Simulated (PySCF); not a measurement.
# C₂H₄BFO₂: core binding energies at several levels of theory, part 2 of 2

PySCF 2.14.0. Atoms count from 0.

### 7 X-ray photoelectron lines: HF, X2C

What the job is given:

```
{"job": {"kind": "xps", "xc": "HF"}, "charge": 0, "multiplicity": 1}
F     -1.643041     2.321390     0.498540
B     -0.957752     1.220101     0.279027
O     -1.550165     0.041747    -0.052275
C     -0.525107    -0.933263    -0.121977
C      0.792729    -0.132589    -0.021743
O      0.398314     1.170765     0.367886
H     -0.608890    -1.495200    -1.064469
H     -0.644893    -1.645426     0.711225
H      1.321018    -0.077930    -0.988152
H      1.488185    -0.549424     0.722368
```

With the program's defaults for keys left out, this is: delta-SCF UKS HF, pcX-2 on the ionised atom, pcseg-1 elsewhere, spin-free X2C.

Log:

```text
ground state, core basis on atom 0 (F), 135 functions
  cycle   1  E = -352.13077274  |g| = 7.79e-01
  cycle   2  E = -352.23319350  |g| = 4.22e-01
  cycle   3  E = -352.26383552  |g| = 6.16e-02
  cycle   4  E = -352.26488899  |g| = 1.36e-02
  cycle   5  E = -352.26494273  |g| = 3.32e-03
  cycle   6  E = -352.26494644  |g| = 1.15e-03
  cycle   7  E = -352.26494687  |g| = 3.32e-04
  E(ground) = -352.26494687 Eh
hole in F 1s of atom 0
  cycle   1  E = -325.94310937  |g| = 2.56e+00
  cycle   2  E = -326.61148427  |g| = 1.12e+00
  cycle   3  E = -326.81050625  |g| = 8.04e-02
  cycle   4  E = -326.81206074  |g| = 2.02e-02
  cycle   5  E = -326.81224475  |g| = 1.06e-02
  cycle   6  E = -326.81230764  |g| = 3.07e-03
  cycle   7  E = -326.81231353  |g| = 6.27e-04
  cycle   8  E = -326.81231382  |g| = 1.97e-04
  E(ion) = -326.81231382 Eh   <S^2> = 0.7601   hole on atom = 1.000   binding energy = 692.601 eV
ground state, core basis on atom 1 (B), 135 functions
  cycle   1  E = -352.21657429  |g| = 6.33e-02
  cycle   2  E = -352.21703008  |g| = 3.55e-02
  cycle   3  E = -352.21721263  |g| = 3.41e-03
  cycle   4  E = -352.21721554  |g| = 6.85e-04
  cycle   5  E = -352.21721569  |g| = 2.90e-04
  E(ground) = -352.21721569 Eh
hole in B 1s of atom 1
  cycle   1  E = -344.51944825  |g| = 1.16e+00
  cycle   2  E = -344.78854800  |g| = 4.85e-01
  cycle   3  E = -344.86506542  |g| = 1.51e-01
  cycle   4  E = -344.87296917  |g| = 3.08e-02
  cycle   5  E = -344.87352513  |g| = 1.28e-02
  cycle   6  E = -344.87376630  |g| = 6.92e-03
  cycle   7  E = -344.87386418  |g| = 3.74e-03
  cycle   8  E = -344.87389451  |g| = 1.84e-03
  cycle   9  E = -344.87390319  |g| = 8.41e-04
  cycle  10  E = -344.87390489  |g| = 4.54e-04
  E(ion) = -344.87390489 Eh   <S^2> = 0.7734   hole on atom = 1.000   binding energy = 199.822 eV
ground state, core basis on atom 2 (O), 135 functions
  cycle   1  E = -352.24296419  |g| = 3.83e-02
  cycle   2  E = -352.24309199  |g| = 1.03e-02
  cycle   3  E = -352.24310639  |g| = 5.10e-03
  cycle   4  E = -352.24311064  |g| = 4.74e-04
  E(ground) = -352.24311064 Eh
hole in O 1s of atom 2
  cycle   1  E = -331.64678146  |g| = 2.20e+00
  cycle   2  E = -332.16670003  |g| = 1.15e+00
  cycle   3  E = -332.44759878  |g| = 1.11e-01
  cycle   4  E = -332.45106044  |g| = 2.79e-02
  cycle   5  E = -332.45144513  |g| = 1.42e-02
  cycle   6  E = -332.45162327  |g| = 5.58e-03
  cycle   7  E = -332.45165647  |g| = 1.91e-03
  cycle   8  E = -332.45166038  |g| = 6.30e-04
  cycle   9  E = -332.45166079  |g| = 2.59e-04
  E(ion) = -332.45166079 Eh   <S^2> = 0.7681   hole on atom = 1.000   binding energy = 538.553 eV
ground state, core basis on atom 3 (C), 135 functions
  cycle   1  E = -352.21420233  |g| = 4.78e-02
  cycle   2  E = -352.21445940  |g| = 2.63e-02
  cycle   3  E = -352.21457798  |g| = 3.92e-03
  cycle   4  E = -352.21458168  |g| = 6.37e-04
  cycle   5  E = -352.21458182  |g| = 3.00e-04
  E(ground) = -352.21458182 Eh
hole in C 1s of atom 3
  cycle   1  E = -340.90172131  |g| = 1.49e+00
  cycle   2  E = -341.23740589  |g| = 7.98e-01
  cycle   3  E = -341.43814389  |g| = 1.32e-01
  cycle   4  E = -341.44481899  |g| = 3.89e-02
  cycle   5  E = -341.44568443  |g| = 1.86e-02
  cycle   6  E = -341.44626966  |g| = 1.16e-02
  cycle   7  E = -341.44666093  |g| = 4.84e-03
  cycle   8  E = -341.44671920  |g| = 2.17e-03
  cycle   9  E = -341.44672788  |g| = 1.03e-03
  cycle  10  E = -341.44673009  |g| = 5.26e-04
  cycle  11  E = -341.44673072  |g| = 2.04e-04
  E(ion) = -341.44673072 Eh   <S^2> = 0.7976   hole on atom = 1.000   binding energy = 293.008 eV
```

Wall time 11 s (1 thread of Arm Neoverse V2, shared host); peak memory 0.51 GiB.

The holes in one table. −ε is the ground-state orbital energy:

| hole | stands for | environment | ΔSCF (eV) | −ε (eV) | ⟨S²⟩ |
| --- | --- | --- | --- | --- | --- |
| F1s on F0 | F0 | fluorine bonded to B | 692.60 | 716.2 | 0.760 |
| B1s on B1 | B1 | boron bonded to F, 2 O, in a 5-membered ring | 199.82 | 209.5 | 0.773 |
| O1s on O2 | O2, O5 | oxygen bonded to C, B, in a 5-membered ring | 538.55 | 560.4 | 0.768 |
| C1s on C3 | C3, C4 | sp3 CH2 bonded to O | 293.01 | 307.8 | 0.798 |

Each hole run stands for the others of its class of like atoms.

### 8 Core-electron binding energies: SCAN, X2C

Same as in step 7 but for these lines:

```diff
@@ -1,2 +1,2 @@
-{"job": {"kind": "xps", "xc": "HF"}, "charge": 0, "multiplicity": 1}
+{"job": {"kind": "xps", "basis": "pcX-1"}, "charge": 0, "multiplicity": 1}
 F     -1.643041     2.321390     0.498540
```

With the program's defaults for keys left out, this is: delta-SCF UKS SCAN, pcX-1 on the ionised atom, pcseg-1 elsewhere, spin-free X2C.

Log:

```text
ground state, core basis on atom 0 (F), 114 functions
  cycle   1  E = -353.79982372  |g| = 8.65e-01
  cycle   2  E = -353.60825365  |g| = 1.37e+00
  cycle   3  E = -353.92174650  |g| = 8.86e-02
  cycle   4  E = -353.92308686  |g| = 4.83e-02
  cycle   5  E = -353.92347241  |g| = 1.17e-02
  cycle   6  E = -353.92348857  |g| = 5.08e-03
  cycle   7  E = -353.92349556  |g| = 8.93e-04
  cycle   8  E = -353.92349409  |g| = 2.38e-04
  E(ground) = -353.93505422 Eh
hole in F 1s of atom 0
  cycle   1  E = -327.57508352  |g| = 2.57e+00
  cycle   2  E = -327.61216617  |g| = 2.01e+00
  cycle   3  E = -328.39341100  |g| = 3.43e-01
  cycle   4  E = -328.39810080  |g| = 2.93e-01
  cycle   5  E = -328.43115253  |g| = 2.66e-02
  cycle   6  E = -328.43132065  |g| = 1.44e-02
  cycle   7  E = -328.43141987  |g| = 2.71e-03
  cycle   8  E = -328.43141894  |g| = 2.72e-03
  cycle   9  E = -328.43142190  |g| = 3.72e-04
  E(ion) = -328.44824901 Eh   <S^2> = 0.7557   hole on atom = 1.000   binding energy = 693.531 eV
ground state, core basis on atom 1 (B), 114 functions
  cycle   1  E = -353.92833621  |g| = 3.41e-02
  cycle   2  E = -353.92816762  |g| = 4.38e-02
  cycle   3  E = -353.92845112  |g| = 7.76e-03
  cycle   4  E = -353.92845983  |g| = 2.44e-03
  cycle   5  E = -353.92846022  |g| = 4.78e-04
  E(ground) = -353.93722098 Eh
hole in B 1s of atom 1
  cycle   1  E = -346.24009935  |g| = 1.18e+00
  cycle   2  E = -345.24167525  |g| = 1.70e+00
  cycle   3  E = -346.51992287  |g| = 4.11e-01
  cycle   4  E = -346.59492079  |g| = 1.71e-01
  cycle   5  E = -346.60369478  |g| = 1.05e-01
  cycle   6  E = -346.60719481  |g| = 4.42e-02
  cycle   7  E = -346.60789728  |g| = 1.67e-02
  cycle   8  E = -346.60796684  |g| = 1.20e-02
  cycle   9  E = -346.60802918  |g| = 1.68e-03
  cycle  10  E = -346.60803328  |g| = 8.04e-04
  cycle  11  E = -346.60803355  |g| = 2.62e-04
  E(ion) = -346.61788645 Eh   <S^2> = 0.7729   hole on atom = 1.000   binding energy = 199.169 eV
ground state, core basis on atom 2 (O), 114 functions
  cycle   1  E = -353.92917463  |g| = 2.45e-02
  cycle   2  E = -353.92914939  |g| = 1.80e-02
  cycle   3  E = -353.92918038  |g| = 1.31e-02
  cycle   4  E = -353.92920818  |g| = 2.56e-03
  cycle   5  E = -353.92920844  |g| = 5.92e-04
  cycle   6  E = -353.92920831  |g| = 9.90e-05
  E(ground) = -353.93477800 Eh
hole in O 1s of atom 2
  cycle   1  E = -333.30928401  |g| = 2.22e+00
  cycle   2  E = -332.80032374  |g| = 2.21e+00
  cycle   3  E = -334.01268311  |g| = 5.39e-01
  cycle   4  E = -334.05309196  |g| = 3.90e-01
  cycle   5  E = -334.10732828  |g| = 7.25e-02
  cycle   6  E = -334.10872975  |g| = 3.92e-02
  cycle   7  E = -334.10922947  |g| = 8.00e-03
  cycle   8  E = -334.10924548  |g| = 3.92e-03
  cycle   9  E = -334.10925278  |g| = 7.04e-04
  cycle  10  E = -334.10925275  |g| = 1.99e-04
  E(ion) = -334.11613906 Eh   <S^2> = 0.7611   hole on atom = 1.000   binding energy = 539.293 eV
ground state, core basis on atom 3 (C), 114 functions
  cycle   1  E = -353.92620643  |g| = 3.66e-02
  cycle   2  E = -353.92593827  |g| = 4.86e-02
  cycle   3  E = -353.92645023  |g| = 8.10e-03
  cycle   4  E = -353.92645650  |g| = 5.64e-03
  cycle   5  E = -353.92646192  |g| = 4.94e-04
  E(ground) = -353.93451711 Eh
hole in C 1s of atom 3
  cycle   1  E = -342.61064948  |g| = 1.50e+00
  cycle   2  E = -341.56628412  |g| = 2.07e+00
  cycle   3  E = -343.07982132  |g| = 4.59e-01
  cycle   4  E = -343.13156559  |g| = 2.86e-01
  cycle   5  E = -343.15708773  |g| = 6.85e-02
  cycle   6  E = -343.15850979  |g| = 2.76e-02
  cycle   7  E = -343.15879693  |g| = 8.19e-03
  cycle   8  E = -343.15883371  |g| = 3.34e-03
  cycle   9  E = -343.15884431  |g| = 2.12e-03
  cycle  10  E = -343.15884705  |g| = 1.32e-03
  cycle  11  E = -343.15884782  |g| = 3.36e-04
  E(ion) = -343.16622399 Eh   <S^2> = 0.7734   hole on atom = 1.000   binding energy = 293.020 eV
```

It took 14 s on 1 thread of Arm Neoverse V2, shared host; peak memory 0.51 GiB.

Binding energies by hole, beside the orbital energy of the ground state; the difference holds orbital relaxation and, for a density functional, its self-interaction error:

| hole | stands for | environment | ΔSCF (eV) | −ε (eV) | ⟨S²⟩ |
| --- | --- | --- | --- | --- | --- |
| F1s on F0 | F0 | fluorine bonded to B | 693.53 | 666.4 | 0.756 |
| B1s on B1 | B1 | boron bonded to F, 2 O, in a 5-membered ring | 199.17 | 182.3 | 0.773 |
| O1s on O2 | O2, O5 | oxygen bonded to C, B, in a 5-membered ring | 539.29 | 517.1 | 0.761 |
| C1s on C3 | C3, C4 | sp3 CH2 bonded to O | 293.02 | 275.6 | 0.773 |

Each hole run stands for the others of its class of like atoms.

### 9 X-ray photoelectron lines: SCAN, X2C

Same as in step 8 but for these lines:

```diff
@@ -1,2 +1,2 @@
-{"job": {"kind": "xps", "basis": "pcX-1"}, "charge": 0, "multiplicity": 1}
+{"job": {"kind": "xps", "basis": "def2-TZVP"}, "charge": 0, "multiplicity": 1}
 F     -1.643041     2.321390     0.498540
```

With the program's defaults for keys left out, this is: delta-SCF UKS SCAN, def2-TZVP on the ionised atom, pcseg-1 elsewhere, spin-free X2C.

Log:

```text
ground state, core basis on atom 0 (F), 121 functions
  cycle   1  E = -353.85833964  |g| = 8.67e-01
  cycle   2  E = -353.65607615  |g| = 1.40e+00
  cycle   3  E = -353.98312870  |g| = 7.85e-02
  cycle   4  E = -353.98424558  |g| = 4.13e-02
  cycle   5  E = -353.98459317  |g| = 1.02e-02
  cycle   6  E = -353.98460583  |g| = 5.31e-03
  cycle   7  E = -353.98460960  |g| = 9.19e-04
  cycle   8  E = -353.98461016  |g| = 2.03e-04
  E(ground) = -353.99581289 Eh
hole in F 1s of atom 0
  cycle   1  E = -327.62928130  |g| = 2.45e+00
  cycle   2  E = -327.70019866  |g| = 1.78e+00
  cycle   3  E = -328.42644354  |g| = 3.76e-01
  cycle   4  E = -328.44267940  |g| = 2.85e-01
  cycle   5  E = -328.47361409  |g| = 2.93e-02
  cycle   6  E = -328.47382842  |g| = 1.47e-02
  cycle   7  E = -328.47393039  |g| = 2.61e-03
  cycle   8  E = -328.47392996  |g| = 2.86e-03
  cycle   9  E = -328.47393161  |g| = 4.37e-04
  E(ion) = -328.49125852 Eh   <S^2> = 0.7555   hole on atom = 1.000   binding energy = 694.014 eV
ground state, core basis on atom 1 (B), 121 functions
  cycle   1  E = -353.95272377  |g| = 1.01e-01
  cycle   2  E = -353.95009713  |g| = 1.65e-01
  cycle   3  E = -353.95428843  |g| = 8.95e-03
  cycle   4  E = -353.95430113  |g| = 3.67e-03
  cycle   5  E = -353.95430186  |g| = 1.35e-03
  cycle   6  E = -353.95430304  |g| = 2.47e-04
  E(ground) = -353.96285963 Eh
hole in B 1s of atom 1
  cycle   1  E = -346.26779026  |g| = 1.16e+00
  cycle   2  E = -345.67919747  |g| = 1.49e+00
  cycle   3  E = -346.53662358  |g| = 4.64e-01
  cycle   4  E = -346.61225067  |g| = 1.94e-01
  cycle   5  E = -346.62528091  |g| = 6.70e-02
  cycle   6  E = -346.62665405  |g| = 2.57e-02
  cycle   7  E = -346.62689155  |g| = 7.33e-03
  cycle   8  E = -346.62690761  |g| = 5.98e-03
  cycle   9  E = -346.62692151  |g| = 3.60e-03
  cycle  10  E = -346.62692917  |g| = 1.04e-03
  cycle  11  E = -346.62693058  |g| = 2.92e-04
  E(ion) = -346.63731927 Eh   <S^2> = 0.7682   hole on atom = 1.000   binding energy = 199.338 eV
ground state, core basis on atom 2 (O), 121 functions
  cycle   1  E = -353.97257161  |g| = 5.95e-02
  cycle   2  E = -353.97105820  |g| = 1.10e-01
  cycle   3  E = -353.97310388  |g| = 7.78e-03
  cycle   4  E = -353.97311124  |g| = 4.48e-03
  cycle   5  E = -353.97311555  |g| = 6.62e-04
  cycle   6  E = -353.97311750  |g| = 2.48e-04
  E(ground) = -353.97938200 Eh
hole in O 1s of atom 2
  cycle   1  E = -333.34722042  |g| = 2.14e+00
  cycle   2  E = -332.86704148  |g| = 2.01e+00
  cycle   3  E = -334.01031385  |g| = 5.92e-01
  cycle   4  E = -334.08137625  |g| = 3.75e-01
  cycle   5  E = -334.13074249  |g| = 7.67e-02
  cycle   6  E = -334.13241405  |g| = 3.89e-02
  cycle   7  E = -334.13291387  |g| = 6.94e-03
  cycle   8  E = -334.13292706  |g| = 3.67e-03
  cycle   9  E = -334.13293475  |g| = 6.95e-04
  cycle  10  E = -334.13293387  |g| = 2.06e-04
  E(ion) = -334.14030270 Eh   <S^2> = 0.7610   hole on atom = 1.000   binding energy = 539.849 eV
ground state, core basis on atom 3 (C), 121 functions
  cycle   1  E = -353.94901564  |g| = 6.95e-02
  cycle   2  E = -353.94684323  |g| = 1.28e-01
  cycle   3  E = -353.94985812  |g| = 8.59e-03
  cycle   4  E = -353.94986808  |g| = 3.72e-03
  cycle   5  E = -353.94987371  |g| = 8.57e-04
  cycle   6  E = -353.94987208  |g| = 3.88e-04
  E(ground) = -353.95846136 Eh
hole in C 1s of atom 3
  cycle   1  E = -342.63411296  |g| = 1.47e+00
  cycle   2  E = -341.63004486  |g| = 1.94e+00
  cycle   3  E = -343.07408017  |g| = 4.91e-01
  cycle   4  E = -343.14342054  |g| = 2.75e-01
  cycle   5  E = -343.16763081  |g| = 6.11e-02
  cycle   6  E = -343.16877052  |g| = 2.79e-02
  cycle   7  E = -343.16906588  |g| = 8.96e-03
  cycle   8  E = -343.16910939  |g| = 3.47e-03
  cycle   9  E = -343.16912284  |g| = 2.26e-03
  cycle  10  E = -343.16912577  |g| = 1.29e-03
  cycle  11  E = -343.16912603  |g| = 4.08e-04
  E(ion) = -343.17660981 Eh   <S^2> = 0.7727   hole on atom = 1.000   binding energy = 293.389 eV
```

Wall time 16 s (1 thread of Arm Neoverse V2, shared host); peak memory 0.51 GiB.

Binding energies by hole, beside the orbital energy of the ground state; the difference holds orbital relaxation and, for a density functional, its self-interaction error:

| hole | stands for | environment | ΔSCF (eV) | −ε (eV) | ⟨S²⟩ |
| --- | --- | --- | --- | --- | --- |
| F1s on F0 | F0 | fluorine bonded to B | 694.01 | 666.8 | 0.755 |
| B1s on B1 | B1 | boron bonded to F, 2 O, in a 5-membered ring | 199.34 | 182.2 | 0.768 |
| O1s on O2 | O2, O5 | oxygen bonded to C, B, in a 5-membered ring | 539.85 | 517.2 | 0.761 |
| C1s on C3 | C3, C4 | sp3 CH2 bonded to O | 293.39 | 275.5 | 0.773 |

Each hole run stands for the others of its class of like atoms.

### 10 X-ray photoelectron lines: SCAN, non-relativistic

Same as in step 9 but for these lines:

```diff
@@ -1,2 +1,2 @@
-{"job": {"kind": "xps", "basis": "def2-TZVP"}, "charge": 0, "multiplicity": 1}
+{"job": {"kind": "xps", "x2c": false}, "charge": 0, "multiplicity": 1}
 F     -1.643041     2.321390     0.498540
```

With the program's defaults for keys left out, this is: delta-SCF UKS SCAN, pcX-2 on the ionised atom, pcseg-1 elsewhere, non-relativistic.

Log:

```text
ground state, core basis on atom 0 (F), 135 functions
  cycle   1  E = -353.64381305  |g| = 8.62e-01
  cycle   2  E = -353.44614491  |g| = 1.39e+00
  cycle   3  E = -353.76586742  |g| = 7.75e-02
  cycle   4  E = -353.76686116  |g| = 4.53e-02
  cycle   5  E = -353.76727538  |g| = 1.12e-02
  cycle   6  E = -353.76729093  |g| = 5.67e-03
  cycle   7  E = -353.76729380  |g| = 1.05e-03
  cycle   8  E = -353.76729509  |g| = 1.99e-04
  E(ground) = -353.77870480 Eh
hole in F 1s of atom 0
  cycle   1  E = -327.43748906  |g| = 2.57e+00
  cycle   2  E = -327.47994153  |g| = 2.05e+00
  cycle   3  E = -328.27133899  |g| = 3.39e-01
  cycle   4  E = -328.27383132  |g| = 2.92e-01
  cycle   5  E = -328.30639850  |g| = 2.90e-02
  cycle   6  E = -328.30654622  |g| = 1.85e-02
  cycle   7  E = -328.30670788  |g| = 3.03e-03
  cycle   8  E = -328.30670768  |g| = 2.96e-03
  cycle   9  E = -328.30671021  |g| = 4.63e-04
  E(ion) = -328.32385274 Eh   <S^2> = 0.7560   hole on atom = 1.000   binding energy = 692.662 eV
ground state, core basis on atom 1 (B), 135 functions
  cycle   1  E = -353.73018444  |g| = 1.11e-01
  cycle   2  E = -353.72726666  |g| = 1.75e-01
  cycle   3  E = -353.73192955  |g| = 1.05e-02
  cycle   4  E = -353.73193849  |g| = 7.98e-03
  cycle   5  E = -353.73194936  |g| = 1.74e-03
  cycle   6  E = -353.73195110  |g| = 2.77e-04
  E(ground) = -353.74082444 Eh
hole in B 1s of atom 1
  cycle   1  E = -346.04569249  |g| = 1.18e+00
  cycle   2  E = -345.00851498  |g| = 1.75e+00
  cycle   3  E = -346.33154547  |g| = 4.08e-01
  cycle   4  E = -346.40282912  |g| = 1.78e-01
  cycle   5  E = -346.41183388  |g| = 1.11e-01
  cycle   6  E = -346.41583051  |g| = 4.47e-02
  cycle   7  E = -346.41655248  |g| = 1.71e-02
  cycle   8  E = -346.41662878  |g| = 1.16e-02
  cycle   9  E = -346.41668386  |g| = 1.67e-03
  cycle  10  E = -346.41668864  |g| = 8.04e-04
  cycle  11  E = -346.41668822  |g| = 3.06e-04
  E(ion) = -346.42644671 Eh   <S^2> = 0.7732   hole on atom = 1.000   binding energy = 199.034 eV
ground state, core basis on atom 2 (O), 135 functions
  cycle   1  E = -353.75584852  |g| = 6.62e-02
  cycle   2  E = -353.75494434  |g| = 8.54e-02
  cycle   3  E = -353.75608884  |g| = 2.40e-02
  cycle   4  E = -353.75617661  |g| = 5.88e-03
  cycle   5  E = -353.75618423  |g| = 1.29e-03
  cycle   6  E = -353.75618448  |g| = 2.78e-04
  E(ground) = -353.76213459 Eh
hole in O 1s of atom 2
  cycle   1  E = -333.14428632  |g| = 2.22e+00
  cycle   2  E = -332.62554900  |g| = 2.25e+00
  cycle   3  E = -333.86243444  |g| = 5.28e-01
  cycle   4  E = -333.89474584  |g| = 4.01e-01
  cycle   5  E = -333.95208047  |g| = 7.44e-02
  cycle   6  E = -333.95349307  |g| = 4.21e-02
  cycle   7  E = -333.95407034  |g| = 8.25e-03
  cycle   8  E = -333.95408881  |g| = 3.81e-03
  cycle   9  E = -333.95409584  |g| = 8.12e-04
  cycle  10  E = -333.95409674  |g| = 2.13e-04
  E(ion) = -333.96079299 Eh   <S^2> = 0.7617   hole on atom = 1.000   binding energy = 538.822 eV
ground state, core basis on atom 3 (C), 135 functions
  cycle   1  E = -353.72985976  |g| = 7.78e-02
  cycle   2  E = -353.72771776  |g| = 1.27e-01
  cycle   3  E = -353.73065778  |g| = 1.42e-02
  cycle   4  E = -353.73067854  |g| = 9.56e-03
  cycle   5  E = -353.73069558  |g| = 1.22e-03
  cycle   6  E = -353.73069584  |g| = 4.13e-04
  E(ground) = -353.73891763 Eh
hole in C 1s of atom 3
  cycle   1  E = -342.41648893  |g| = 1.50e+00
  cycle   2  E = -341.33355730  |g| = 2.11e+00
  cycle   3  E = -342.89142325  |g| = 4.51e-01
  cycle   4  E = -342.93922211  |g| = 2.90e-01
  cycle   5  E = -342.96556055  |g| = 6.86e-02
  cycle   6  E = -342.96694495  |g| = 2.76e-02
  cycle   7  E = -342.96721885  |g| = 1.09e-02
  cycle   8  E = -342.96727424  |g| = 3.88e-03
  cycle   9  E = -342.96728638  |g| = 2.28e-03
  cycle  10  E = -342.96728866  |g| = 1.71e-03
  cycle  11  E = -342.96729134  |g| = 4.23e-04
  E(ion) = -342.97477068 Eh   <S^2> = 0.7743   hole on atom = 1.000   binding energy = 292.907 eV
```

It took 17 s on 1 thread of Arm Neoverse V2, shared host; peak memory 0.51 GiB.

The holes in one table. −ε is the ground-state orbital energy:

| hole | stands for | environment | ΔSCF (eV) | −ε (eV) | ⟨S²⟩ |
| --- | --- | --- | --- | --- | --- |
| F1s on F0 | F0 | fluorine bonded to B | 692.66 | 666.1 | 0.756 |
| B1s on B1 | B1 | boron bonded to F, 2 O, in a 5-membered ring | 199.03 | 182.3 | 0.773 |
| O1s on O2 | O2, O5 | oxygen bonded to C, B, in a 5-membered ring | 538.82 | 516.9 | 0.762 |
| C1s on C3 | C3, C4 | sp3 CH2 bonded to O | 292.91 | 275.6 | 0.774 |

Each hole run stands for the others of its class of like atoms.

### 11 Summary of results

What follows sums up all 2 parts.

| quantity | value |
| --- | --- |
| point group | C2 |
| rotational constants (main isotopes) | 7.75, 3.44, 2.46 GHz |
| F1s binding energies, SCAN/pcX-2 | F0 693.31 eV |
| B1s binding energies, SCAN/pcX-2 | B1 199.07 eV |
| O1s binding energies, SCAN/pcX-2 | O2 539.20 eV |
| C1s binding energies, SCAN/pcX-2 | C3 293.01 eV |
| F1s binding energies, B3LYP/pcX-2 | F0 693.02 eV |
| B1s binding energies, B3LYP/pcX-2 | B1 199.45 eV |
| O1s binding energies, B3LYP/pcX-2 | O2 538.98 eV |
| C1s binding energies, B3LYP/pcX-2 | C3 293.07 eV |
| F1s binding energies, PBE0/pcX-2 | F0 692.42 eV |
| B1s binding energies, PBE0/pcX-2 | B1 198.72 eV |
| O1s binding energies, PBE0/pcX-2 | O2 538.53 eV |
| C1s binding energies, PBE0/pcX-2 | C3 292.51 eV |
| F1s binding energies, PBE/pcX-2 | F0 692.11 eV |
| B1s binding energies, PBE/pcX-2 | B1 198.02 eV |
| O1s binding energies, PBE/pcX-2 | O2 538.20 eV |
| C1s binding energies, PBE/pcX-2 | C3 292.04 eV |
| F1s binding energies, HF/pcX-2 | F0 692.60 eV |
| B1s binding energies, HF/pcX-2 | B1 199.82 eV |
| O1s binding energies, HF/pcX-2 | O2 538.55 eV |
| C1s binding energies, HF/pcX-2 | C3 293.01 eV |
| F1s binding energies, SCAN/pcX-1 | F0 693.53 eV |
| B1s binding energies, SCAN/pcX-1 | B1 199.17 eV |
| O1s binding energies, SCAN/pcX-1 | O2 539.29 eV |
| C1s binding energies, SCAN/pcX-1 | C3 293.02 eV |
| F1s binding energies, SCAN/def2-TZVP | F0 694.01 eV |
| B1s binding energies, SCAN/def2-TZVP | B1 199.34 eV |
| O1s binding energies, SCAN/def2-TZVP | O2 539.85 eV |
| C1s binding energies, SCAN/def2-TZVP | C3 293.39 eV |
| F1s binding energies, SCAN/pcX-2, non-relativistic | F0 692.66 eV |
| B1s binding energies, SCAN/pcX-2, non-relativistic | B1 199.03 eV |
| O1s binding energies, SCAN/pcX-2, non-relativistic | O2 538.82 eV |
| C1s binding energies, SCAN/pcX-2, non-relativistic | C3 292.91 eV |

In words: Single values in the summary come from the first run of each kind that ended normally (SCAN/pcX-2), which need not be the best level. The optimisation took 8 steps and gained 0.096 eV; among the close pairs (by a distance rule), O2–C3 changed most, from 1.453 to 1.416 Å.
